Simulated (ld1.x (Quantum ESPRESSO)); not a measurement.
# Iodine: generating and testing an RRKJ potential, part 2 of 2

Aim: build the potential from the settings below, then test how well it stands in for the atom: other configurations, scattering, ghost states and the plane-wave cutoff that it needs.

ld1.x (Quantum ESPRESSO) 7.5; PBE, scalar-relativistic. The steps go on from the part before.

**3. Transferability test**

The input, I.test.in:

```
 &input
   title='I', zed=53., rel=1, dft='PBE', iswitch=2,
   config='[Kr] 4d10 5s2 5p5'
 /
 &test
   file_pseudo='I.UPF', nconf=8,
   configts(1)='4d10 5s2 5p5',
   configts(2)='4d10 5s2 5p4',
   configts(3)='4d10 5s2 5p3',
   configts(4)='4d10 5s2 5p2',
   configts(5)='4d10 5s1 5p5',
   configts(6)='4d9 5s2 5p6',
   configts(7)='4d10 5s2 5p1',
   configts(8)='4d10 5s2 5p5.3'
 /
```

Launch:

```bash
ld1.x < I.test.in > I.test.out
```

I.test.out, the pseudopotential blocks:

```text
     ---------------------- Testing the pseudopotential ----------------------

     I
     scalar relativistic calculation

     atomic number is 53.00   valence charge is 17.00
     dft =PBE   lsd =0 sic =0 latt =0  beta=0.20 tr2=1.0E-14
     mesh =1247 r(mesh) =  99.95380 xmin = -7.00 dx = 0.01250

     n l     nl             e AE (Ry)        e PS (Ry)    De AE-PS (Ry)
     3 2     4D   1(10.00)       -3.69545       -3.69545        0.00000
     1 0     5S   1( 2.00)       -1.27940       -1.27941        0.00001
     2 1     5P   1( 5.00)       -0.52079       -0.52079        0.00000

     eps = 3.1E-15  iter = 29

     Etot =  -14232.800439 Ry,   -7116.400219 Ha, -193647.115053 eV
     Etotps =  -217.907114 Ry,    -108.953557 Ha,   -2964.777320 eV

     Ekin =     137.639212 Ry,      68.819606 Ha,    1872.676885 eV
     Encl =    -513.334031 Ry,    -256.667016 Ha,   -6984.265298 eV
     Ehrt =     182.327437 Ry,      91.163718 Ha,    2480.691149 eV
     Ecxc =     -21.765321 Ry,     -10.882661 Ha,    -296.132284 eV
     Epseu=      -2.774410 Ry,      -1.387205 Ha,     -37.747772 eV

     ---------------------- End of pseudopotential test ----------------------

     ---------------------- Testing the pseudopotential ----------------------

     I
     scalar relativistic calculation

     atomic number is 53.00   valence charge is 17.00
     dft =PBE   lsd =0 sic =0 latt =0  beta=0.20 tr2=1.0E-14
     mesh =1247 r(mesh) =  99.95380 xmin = -7.00 dx = 0.01250

     n l     nl             e AE (Ry)        e PS (Ry)    De AE-PS (Ry)
     3 2     4D   1(10.00)       -4.39627       -4.39396       -0.00232
     1 0     5S   1( 2.00)       -1.92933       -1.92916       -0.00017
     2 1     5P   1( 4.00)       -1.12812       -1.12805       -0.00007

     eps = 6.7E-15  iter = 29

     Etot =  -14231.982320 Ry,   -7115.991160 Ha, -193635.983973 eV
     Etotps =  -217.088789 Ry,    -108.544394 Ha,   -2953.643441 eV
     dEtot_ae =       0.818119 Ry
     dEtot_ps =       0.818325 Ry,   Delta E=      -0.000206 Ry

     Ekin =     137.359066 Ry,      68.679533 Ha,    1868.865294 eV
     Encl =    -501.436678 Ry,    -250.718339 Ha,   -6822.393565 eV
     Ehrt =     171.137835 Ry,      85.568917 Ha,    2328.448862 eV
     Ecxc =     -21.191581 Ry,     -10.595791 Ha,    -288.326153 eV
     Epseu=      -2.957430 Ry,      -1.478715 Ha,     -40.237879 eV

     ---------------------- End of pseudopotential test ----------------------

     ---------------------- Testing the pseudopotential ----------------------

     I
     scalar relativistic calculation

     atomic number is 53.00   valence charge is 17.00
     dft =PBE   lsd =0 sic =0 latt =0  beta=0.20 tr2=1.0E-14
     mesh =1247 r(mesh) =  99.95380 xmin = -7.00 dx = 0.01250

     n l     nl             e AE (Ry)        e PS (Ry)    De AE-PS (Ry)
     3 2     4D   1(10.00)       -5.18798       -5.18096       -0.00701  !
     1 0     5S   1( 2.00)       -2.64620       -2.64551       -0.00069
     2 1     5P   1( 3.00)       -1.79929       -1.79884       -0.00046

     eps = 5.4E-16  iter = 23

     Etot =  -14230.523651 Ry,   -7115.261826 Ha, -193616.137782 eV
     Etotps =  -215.629951 Ry,    -107.814976 Ha,   -2933.794948 eV
     dEtot_ae =       2.276787 Ry
     dEtot_ps =       2.277162 Ry,   Delta E=      -0.000375 Ry

     Ekin =     136.960975 Ry,      68.480488 Ha,    1863.449000 eV
     Encl =    -488.025367 Ry,    -244.012684 Ha,   -6639.923385 eV
     Ehrt =     159.289350 Ry,      79.644675 Ha,    2167.242014 eV
     Ecxc =     -20.545821 Ry,     -10.272910 Ha,    -279.540135 eV
     Epseu=      -3.309088 Ry,      -1.654544 Ha,     -45.022442 eV

     ---------------------- End of pseudopotential test ----------------------

     ---------------------- Testing the pseudopotential ----------------------

     I
     scalar relativistic calculation

     atomic number is 53.00   valence charge is 17.00
     dft =PBE   lsd =0 sic =0 latt =0  beta=0.20 tr2=1.0E-14
     mesh =1247 r(mesh) =  99.95380 xmin = -7.00 dx = 0.01250

     n l     nl             e AE (Ry)        e PS (Ry)    De AE-PS (Ry)
     3 2     4D   1(10.00)       -6.05451       -6.03972       -0.01478  !
     1 0     5S   1( 2.00)       -3.41498       -3.41309       -0.00189
     2 1     5P   1( 2.00)       -2.52054       -2.51896       -0.00158

     eps = 9.9E-15  iter = 39

     Etot =  -14228.368071 Ry,   -7114.184035 Ha, -193586.809613 eV
     Etotps =  -213.474707 Ry,    -106.737353 Ha,   -2904.471350 eV
     dEtot_ae =       4.432368 Ry
     dEtot_ps =       4.432407 Ry,   Delta E=      -0.000039 Ry

     Ekin =     136.463432 Ry,      68.231716 Ha,    1856.679584 eV
     Encl =    -473.387974 Ry,    -236.693987 Ha,   -6440.771500 eV
     Ehrt =     147.151790 Ry,      73.575895 Ha,    2002.102102 eV
     Ecxc =     -19.856241 Ry,      -9.928121 Ha,    -270.157923 eV
     Epseu=      -3.845715 Ry,      -1.922857 Ha,     -52.323614 eV

     ---------------------- End of pseudopotential test ----------------------

     ---------------------- Testing the pseudopotential ----------------------

     I
     scalar relativistic calculation

     atomic number is 53.00   valence charge is 17.00
     dft =PBE   lsd =0 sic =0 latt =0  beta=0.20 tr2=1.0E-14
     mesh =1247 r(mesh) =  99.95380 xmin = -7.00 dx = 0.01250

     n l     nl             e AE (Ry)        e PS (Ry)    De AE-PS (Ry)
     3 2     4D   1(10.00)       -4.49403       -4.49357       -0.00046
     1 0     5S   1( 1.00)       -1.98438       -1.98424       -0.00013
     2 1     5P   1( 5.00)       -1.17158       -1.17141       -0.00016

     eps = 9.7E-15  iter = 39

     Etot =  -14231.175313 Ry,   -7115.587657 Ha, -193625.004094 eV
     Etotps =  -216.281786 Ry,    -108.140893 Ha,   -2942.663615 eV
     dEtot_ae =       1.625126 Ry
     dEtot_ps =       1.625327 Ry,   Delta E=      -0.000202 Ry

     Ekin =     138.081861 Ry,      69.040930 Ha,    1878.699426 eV
     Encl =    -499.663552 Ry,    -249.831776 Ha,   -6798.268951 eV
     Ehrt =     169.826369 Ry,      84.913184 Ha,    2310.605457 eV
     Ecxc =     -21.080900 Ry,     -10.540450 Ha,    -286.820253 eV
     Epseu=      -3.445565 Ry,      -1.722782 Ha,     -46.879294 eV

     ---------------------- End of pseudopotential test ----------------------

     ---------------------- Testing the pseudopotential ----------------------

     I
     scalar relativistic calculation

     atomic number is 53.00   valence charge is 17.00
     dft =PBE   lsd =0 sic =0 latt =0  beta=0.20 tr2=1.0E-14
     mesh =1247 r(mesh) =  99.95380 xmin = -7.00 dx = 0.01250

     n l     nl             e AE (Ry)        e PS (Ry)    De AE-PS (Ry)
     3 2     4D   1( 9.00)       -4.16832       -4.21286        0.04454  !
     1 0     5S   1( 2.00)       -1.41343       -1.41466        0.00123
     2 1     5P   1( 6.00)       -0.59878       -0.59676       -0.00202

     eps = 9.5E-15  iter = 30

     Etot =  -14229.429642 Ry,   -7114.714821 Ha, -193601.253019 eV
     Etotps =  -214.512539 Ry,    -107.256270 Ha,   -2918.591779 eV
     dEtot_ae =       3.370797 Ry
     dEtot_ps =       3.394575 Ry,   Delta E=      -0.023777 Ry

     Ekin =     129.970202 Ry,      64.985101 Ha,    1768.334678 eV
     Encl =    -499.631377 Ry,    -249.815689 Ha,   -6797.831195 eV
     Ehrt =     176.507200 Ry,      88.253600 Ha,    2401.502792 eV
     Ecxc =     -21.033148 Ry,     -10.516574 Ha,    -286.170561 eV
     Epseu=      -0.325415 Ry,      -0.162707 Ha,      -4.427492 eV

     ---------------------- End of pseudopotential test ----------------------

     ---------------------- Testing the pseudopotential ----------------------

     I
     scalar relativistic calculation

     atomic number is 53.00   valence charge is 17.00
     dft =PBE   lsd =0 sic =0 latt =0  beta=0.20 tr2=1.0E-14
     mesh =1247 r(mesh) =  99.95380 xmin = -7.00 dx = 0.01250

     n l     nl             e AE (Ry)        e PS (Ry)    De AE-PS (Ry)
     3 2     4D   1(10.00)       -6.98571       -6.95931       -0.02641  !
     1 0     5S   1( 2.00)       -4.22587       -4.22147       -0.00440
     2 1     5P   1( 1.00)       -3.28265       -3.27842       -0.00424

     eps = 6.0E-15  iter = 24

     Etot =  -14225.470376 Ry,   -7112.735188 Ha, -193547.384469 eV
     Etotps =  -210.578945 Ry,    -105.289473 Ha,   -2865.072507 eV
     dEtot_ae =       7.330063 Ry
     dEtot_ps =       7.328169 Ry,   Delta E=       0.001894 Ry

     Ekin =     135.882547 Ry,      67.941274 Ha,    1848.776240 eV
     Encl =    -457.712725 Ry,    -228.856362 Ha,   -6227.498874 eV
     Ehrt =     134.976806 Ry,      67.488403 Ha,    1836.453008 eV
     Ecxc =     -19.146079 Ry,      -9.573039 Ha,    -260.495669 eV
     Epseu=      -4.579496 Ry,      -2.289748 Ha,     -62.307211 eV

     ---------------------- End of pseudopotential test ----------------------

     ---------------------- Testing the pseudopotential ----------------------

     I
     scalar relativistic calculation

     atomic number is 53.00   valence charge is 17.00
     dft =PBE   lsd =0 sic =0 latt =0  beta=0.20 tr2=1.0E-14
     mesh =1247 r(mesh) =  99.95380 xmin = -7.00 dx = 0.01250

     n l     nl             e AE (Ry)        e PS (Ry)    De AE-PS (Ry)
     3 2     4D   1(10.00)       -3.50690       -3.50724        0.00034
     1 0     5S   1( 2.00)       -1.10122       -1.10124        0.00003
     2 1     5P   1( 5.30)       -0.35438       -0.35438       -0.00000

     eps = 2.6E-15  iter = 29

     Etot =  -14232.931472 Ry,   -7116.465736 Ha, -193648.897846 eV
     Etotps =  -218.038179 Ry,    -109.019090 Ha,   -2966.560557 eV
     dEtot_ae =      -0.131033 Ry
     dEtot_ps =      -0.131066 Ry,   Delta E=       0.000033 Ry

     Ekin =     137.696618 Ry,      68.848309 Ha,    1873.457932 eV
     Encl =    -516.538278 Ry,    -258.269139 Ha,   -7027.861301 eV
     Ehrt =     185.469865 Ry,      92.734932 Ha,    2523.446060 eV
     Ecxc =     -21.917522 Ry,     -10.958761 Ha,    -298.203084 eV
     Epseu=      -2.748861 Ry,      -1.374431 Ha,     -37.400165 eV

     ---------------------- End of pseudopotential test ----------------------
```

Energies count from the reference configuration 4d10 5s2 5p5; the error is all-electron less pseudo.

```csv
valence configuration,charge,ΔE all-electron (eV),error AE − PS (meV)
4d10 5s2 5p4,+1,11.131,-2.8
4d10 5s2 5p3,+2,30.977,-5.1
4d10 5s2 5p2,+3,60.305,-0.5
4d10 5s1 5p5,+1,22.111,-2.7
4d9 5s2 5p6,0,45.862,-324
4d10 5s2 5p1,+4,99.731,+26
4d10 5s2 5p5.3,-0.3,-1.783,+0.4
```

**4. Logarithmic derivatives**

Taken from the files of the generation run. The phase is arctan(r·u′/u) with u = r·R, unwrapped, with energies in Ry. A pole is an energy at which the radial function vanishes at the test radius. The pseudo phase is shifted by a multiple of π to meet the all-electron one at the reference energy. Levels narrower than the energy grid can be missing from the poles. The last column is the largest difference on the grid between −1 and +1 Ry.

```tsv
channel	radius (bohr)	reference (Ry)	poles AE	poles PS	window around the reference with phases within 0.05 rad (Ry)	largest difference near zero (rad)
s	1.80	-1.28	4.00	2.93	below 2.8	0.019
p	1.80	-0.52	none	-4.71	above -4.2	0.003
d	1.80	-3.70	-3.32	-3.32	below 2.4	0.009
```

Phases (rad) along the scan:

| E (Ry) | s AE | s PS | d AE | d PS |
| --- | --- | --- | --- | --- |
| -6.00 | 1.265 | 1.258 | 1.291 | 1.291 |
| -5.48 | 1.239 | 1.231 | 1.256 | 1.256 |
| -4.96 | 1.206 | 1.198 | 1.193 | 1.193 |
| -4.44 | 1.164 | 1.155 | 1.016 | 1.016 |
| -3.92 | 1.106 | 1.098 | -0.499 | -0.499 |
| -3.40 | 1.025 | 1.016 | -1.536 | -1.536 |
| -2.88 | 0.900 | 0.891 | -1.682 | -1.682 |
| -2.36 | 0.694 | 0.686 | -1.746 | -1.746 |
| -1.84 | 0.339 | 0.335 | -1.790 | -1.789 |
| -1.32 | -0.192 | -0.192 | -1.828 | -1.826 |
| -0.80 | -0.692 | -0.695 | -1.867 | -1.864 |
| -0.28 | -1.008 | -1.017 | -1.910 | -1.906 |
| 0.24 | -1.191 | -1.206 | -1.962 | -1.956 |
| 0.76 | -1.305 | -1.325 | -2.030 | -2.021 |
| 1.28 | -1.382 | -1.407 | -2.124 | -2.110 |
| 1.80 | -1.437 | -1.468 | -2.265 | -2.239 |
| 2.32 | -1.480 | -1.518 | -2.490 | -2.443 |
| 2.84 | -1.513 | -1.563 | -2.858 | -2.774 |
| 3.36 | -1.541 | -1.607 | -3.360 | -3.247 |
| 3.88 | -1.565 | -1.654 | -3.809 | -3.713 |
| 4.40 | -1.587 | -1.715 | -4.101 | -4.035 |
| 4.92 | -1.607 | -1.811 | -4.279 | -4.233 |

**5. Plane-wave convergence, by spherical Bessel functions**

This step uses the generator's waves and projectors in a separate script. Basis: spherical Bessel functions vanishing at 20 bohr, q² up to the cutoff; potential fixed at the reference.

All-electron valence levels (Ry): 5s -1.2794, 5p -0.5208, 4d -3.6955. The lowest levels of each channel (Ry) by cutoff; the last column sums, over occupied levels, occupation times the distance from the level at 400 Ry. A positive value at high cutoff is not a bound level.

| cutoff (Ry) | s #1 | s #2 | p #1 | p #2 | d #1 | f #1 | Σ f·Δε (mRy) |
| --- | --- | --- | --- | --- | --- | --- | --- |
| 8 | -1.6272 | -0.9687 | -0.5014 | 0.0278 | -0.1476 | 0.1154 | 36197.2 |
| 15 | -6.7142 | -1.2663 | -0.5201 | 0.0273 | -0.7488 | 0.1154 | 29496.5 |
| 25 | -13.1045 | -1.2722 | -0.5437 | 0.0269 | -1.8275 | 0.1154 | 18809.1 |
| 40 | -16.8856 | -1.2792 | -3.0688 | -0.5199 | -3.1220 | 0.1154 | 5740.4 |
| 55 | -17.7075 | -1.2793 | -4.2582 | -0.5207 | -3.5800 | 0.1154 | 1155.3 |
| 80 | -17.9640 | -1.2794 | -4.6965 | -0.5208 | -3.6922 | 0.1154 | 32.8 |
| 90 | -17.9938 | -1.2794 | -4.7346 | -0.5208 | -3.6952 | 0.1154 | 2.8 |
| 110 | -18.0087 | -1.2794 | -4.7691 | -0.5208 | -3.6954 | 0.1154 | 1.1 |
| 120 | -18.0106 | -1.2794 | -4.7728 | -0.5208 | -3.6954 | 0.1154 | 0.6 |
| 160 | -18.0118 | -1.2795 | -4.7752 | -0.5208 | -3.6955 | 0.1154 | 0.1 |
| 400 | -18.0119 | -1.2795 | -4.7754 | -0.5208 | -3.6955 | 0.1154 | 0.0 |

The sum stays within 10 mRy from 90 Ry and within 1 mRy from 120 Ry. The sum leaves out empty levels, which can need more. Ghost test: ghost states, bound below the all-electron valence or empty levels of the same l: s at -245.1 eV, p at -65.0 eV.

**6. Summary of results**

This closing draws on all 2 parts.

```
                                                quantity                            value
               cutoffs for 10 and 1 mRy, occupied levels                 90 Ry and 120 Ry
                                            bound ghosts  s at -245.06 eV, p at -64.97 eV
                            largest test error (AE − PS)        -324 meV, for 4d9 5s2 5p6
largest phase difference near zero energy, channels read                        0.019 rad
```

In words: A bound ghost (s, p) makes it unfit for use: electrons can fall into a state that the atom doesn't have. By total energies transferability is poor: the largest error is 324 meV on 45.9 eV, for 4d9 5s2 5p6. That test lies far up in energy; among those under 40 eV, nearer to bonding, the largest error is 5.1 meV. It counts as hard, with 90 Ry needed at the looser tolerance. The slowest occupied level is 4d: taken alone it needs 90 Ry to come within 1 mRy, against 40 Ry for 5p. Near zero energy the phases of the channels with partial waves agree within 0.019 rad. The pseudo curves have a pole with no partner nearby in the atom's: p at -4.71 Ry. All of this concerns the isolated atom, not yet a solid.

Cost: the run behind this took 1.3 s (wall time) on one thread of Arm Neoverse V2. The machine was shared with other jobs.
